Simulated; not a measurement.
# BaErB4: from a guess to a relaxed structure, part 2 of 2

The task: take a trial cell of BaErB4 to zero force and stress.

DFT PBE, scalar-relativistic, plane waves, PAW; 4f electrons in the core of a trivalent norm-conserving potential. Earlier steps stand in the parts before.

## 4. Full relaxation

The end of the coarse run is made exact in the group found at a tolerance of 0.06 Å and reduced to its primitive cell.

The input, input.yaml:

```yaml
crystal:
  lattice:
    - [5.7827553204, 0.0, 0.0]
    - [0.0, 5.7827553204, 0.0]
    - [0.0, 0.0, 4.5916458503]
  atoms:
    - { symbol: Ba, position: [0.5, 0.5, 0.5] }
    - { symbol: Er, position: [0.0, 0.0, 0.0] }
    - { symbol: B, position: [0.1441812005, 0.1441812005, 0.5] }
    - { symbol: B, position: [0.8558187995, 0.8558187995, 0.5] }
    - { symbol: B, position: [0.1441812005, 0.8558187995, 0.5] }
    - { symbol: B, position: [0.8558187995, 0.1441812005, 0.5] }
basis:
  ecutwfc: 770
kpoints:
  mp_grid: { grid: [8, 8, 8] }
hamiltonian:
  xc: pbe
  pseudopotentials:
    kind: paw
    paw: { Er: "pseudopotentials/pbe/nc/lanthanide_3plus/Er.nc.paw" }
scf:
  occupations: { method: gaussian, width: 0.1 }
output:
  forces: true
  stress: true
  eigenvalues: true
  write_density: true
  write_potential: true
  elf: true
  volumetric_format: npy
relax:
  adjacent_minimum: "off"
  f_tol: 0.01
  max_steps: 80
  cell: { stress_tol: 0.05 }
```

The run is started by

```console
$ dft run input.yaml --threads 1 --pin off --max-ram 2560MiB --backend cpu --events-out ev --progress --plain --runs-dir out
```

Log (excerpt; [...] marks lines left out):

```text
Warning: RAYON_NUM_THREADS=1 ignored (pool sized by the plan → 1); use --threads N
Er: read from a norm-conserving record beside PAW files; such a site has no one-centre terms, and under a hybrid no exact exchange with its core (scaled_semilocal), whatever hamiltonian.pseudopotentials.frozen_core_exchange says
[...]
Pseudopotentials: kind: paw
Pseudopotential: Ba, paw, valence charge 10, recommended cutoff 420 eV (normal), Ba.paw
Pseudopotential: Er, nc, valence charge 11, recommended cutoff 761.918815 eV (normal), <dir>
Pseudopotential: B, paw, valence charge 3, recommended cutoff 420 eV (normal), B.paw
Functional definition: PBE
[...]
Crystal: 6 atoms, lattice volume = 153.546 Å³
Basis set: ecut = 770 eV, 7461 PW (Γ), exchange–correlation on 108×108×90 points (8 copies of the dense FFT grid, shifted against one another)
[...]
        0.000000       0.004592       0.000000
        0.000000       0.000000       0.011853
  P = ⅓ Tr σ = 0.0070 GPa (0.070 kbar)
--- Band table (eV; the first three rows and the last of 75) ---
[... band rows left out ...]
[...]
--- Relaxed structure (3 steps of the walk, 3 accepted, 1 SCFs on fresh bases) ---
  F+E_penalty+E_count = -7797.19430969 eV   max|allowed force component| = 1.080e-3 eV/Å   (the final SCF, on the basis selected at the relaxed cell)
  cell:  # Å, volume = 154.0160 Å³
    - [5.793874046123119, -7.799388689573753e-35, 0.0]
    - [-7.799388689573753e-35, 5.793874046123119, 0.0]
    - [0.0, 0.0, 4.588045722128709]
  atoms:
    - { symbol: Ba, position: [0.5, 0.5, 0.5] }
    - { symbol: Er, position: [6.2496284926134176e-21, 2.4998513970453535e-20, 0.0] }
    - { symbol: B, position: [0.14421354286325339, 0.14421354286325339, 0.5] }
    - { symbol: B, position: [0.8557864571367464, 0.8557864571367464, 0.5] }
    - { symbol: B, position: [0.14421354286325339, 0.8557864571367464, 0.5] }
    - { symbol: B, position: [0.8557864571367464, 0.14421354286325339, 0.5] }
```

It took 5.9 min on 1 thread of AMD EPYC (Zen 3), shared host; peak memory 0.87 GiB.

Step by step:

| step | energy from step 1 (eV/cell) | largest force component (eV/Å) | pressure (GPa) | volume (Å³) |
| --- | --- | --- | --- | --- |
| 1 | 0.0000 | 0.0458 | 0.15 | 153.55 |
| 2 | -0.0004 | 0.0344 | 0.07 | 154.07 |
| 3 | -0.0006 | 0.0011 | 0.01 | 154.02 |
| 4 | -0.0006 | 0.0011 | 0.01 | 154.02 |

Step 1 is the start. Step 4 repeats the geometry before it on a plane-wave basis chosen anew for that cell, so its energy need not be comparable with the rows above.

|  | before | after | change |
| --- | --- | --- | --- |
| a (Å) | 5.783 | 5.794 | +0.2 % |
| b (Å) | 5.783 | 5.794 | +0.2 % |
| c (Å) | 4.592 | 4.588 | -0.1 % |
| volume (Å³/atom) | 25.59 | 25.67 | +0.3 % |
| shortest distance (Å) | 1.668 | 1.671 | +0.2 % |
| space group (0.01 Å) | P4/mmm | P4/mmm | same |

The run keeps the 16 symmetry operations of the start, so it could not have lowered the symmetry.

Density in a lattice plane of the grid's cell (edges 5.79 and 5.79 Å, at 0.500 of the third edge), which holds Ba and B.

Values in e/Å³, 12 rows by 12 columns:
```
0.67 0.70 0.72 0.53 0.17 0.05 0.02 0.05 0.17 0.53 0.72 0.70
0.81 0.72 0.45 0.51 0.19 0.06 0.03 0.06 0.19 0.51 0.45 0.72
0.47 0.53 0.51 0.34 0.17 0.12 0.13 0.12 0.17 0.34 0.51 0.53
0.16 0.17 0.19 0.17 0.25 0.60 0.83 0.60 0.25 0.17 0.19 0.17
0.04 0.05 0.06 0.12 0.60 1.37 1.20 1.37 0.60 0.12 0.06 0.05
0.02 0.02 0.03 0.13 0.83 1.20 0.33 1.20 0.83 0.13 0.03 0.02
0.04 0.05 0.06 0.12 0.60 1.37 1.20 1.37 0.60 0.12 0.06 0.05
0.16 0.17 0.19 0.17 0.25 0.60 0.83 0.60 0.25 0.17 0.19 0.17
0.47 0.53 0.51 0.34 0.17 0.12 0.13 0.12 0.17 0.34 0.51 0.53
0.81 0.72 0.45 0.51 0.19 0.06 0.03 0.06 0.19 0.51 0.45 0.72
0.67 0.70 0.72 0.53 0.17 0.05 0.02 0.05 0.17 0.53 0.72 0.70
0.52 0.67 0.81 0.47 0.16 0.04 0.02 0.04 0.16 0.47 0.81 0.67
```
Columns run along the first of these edges and rows up along the second, over one cell in 12 and 12 even steps from the bottom left corner. Atoms in the plane (fractional): Ba at (0.50, 0.50), B at (0.14, 0.14), B at (0.86, 0.86), B at (0.14, 0.86), B at (0.86, 0.14).

ELF in the same plane.

Ten even steps from '0' (0.00) to '9' (0.87):
```
666678987420002478987666
863115787520002578751136
973002787410001478720037
996225886310001368852269
998778874111211147887789
888888642357775324688888
666665324799999742356666
233321137998789973112333
000000159972027995100000
000000269950005996200000
000000159972027995100000
233321137998789973112333
666665324799999742356666
888888642357775324688888
998778874111211147887789
996225886310001368852269
973002787410001478720037
863115787520002578751136
666678987420002478987666
667899987410001478999876
```
Columns run along the first of these edges and rows up along the second, over one cell in 24 and 20 even steps from the bottom left corner. Atoms in the plane (fractional): Ba at (0.50, 0.50), B at (0.14, 0.14), B at (0.86, 0.86), B at (0.14, 0.86), B at (0.86, 0.14).

Both are smooth fields of the valence electrons: close to the nuclei they are not physical.

Maxima of ELF outside the ion cores: 0.87 between the atoms, 0.9 Å from B; 0.85 beside B, off the lines to its neighbours, 1.0 Å from B.

## 5. Summary of results

The summary covers parts 1 to 2. Changes of volume or cell count from the first structure of part 1.

```
                              quantity                                                                      value
symmetry at the end (tolerance 0.05 Å)                                               space group P4/mmm (No. 123)
                     conventional cell  a = 5.794 Å, b = 5.794 Å, c = 4.588 Å, α = 90.00°, β = 90.00°, γ = 90.00°
                                volume                                                              25.67 Å³/atom
              energy over the elements                                                              +0.74 eV/atom
                       gap on the mesh                                                               none (metal)
```

**Reading.** The space group P4/mmm (No. 123) is kept, and the volume per atom grows by 69.6 % from the first guess. The formation energy is positive, so the separate elements lie lower. No finished test with a distortion of lower symmetry is shown, so the end may be a saddle point. The runs treat Er without spin-orbit coupling. Where forces pass 15 eV/Å atoms stand far too close, the PAW spheres overlap strongly and those numbers are rough. The lanthanide's 4f electrons sit in the core of its potential, so it is trivalent by construction and shows no f bands or moments.

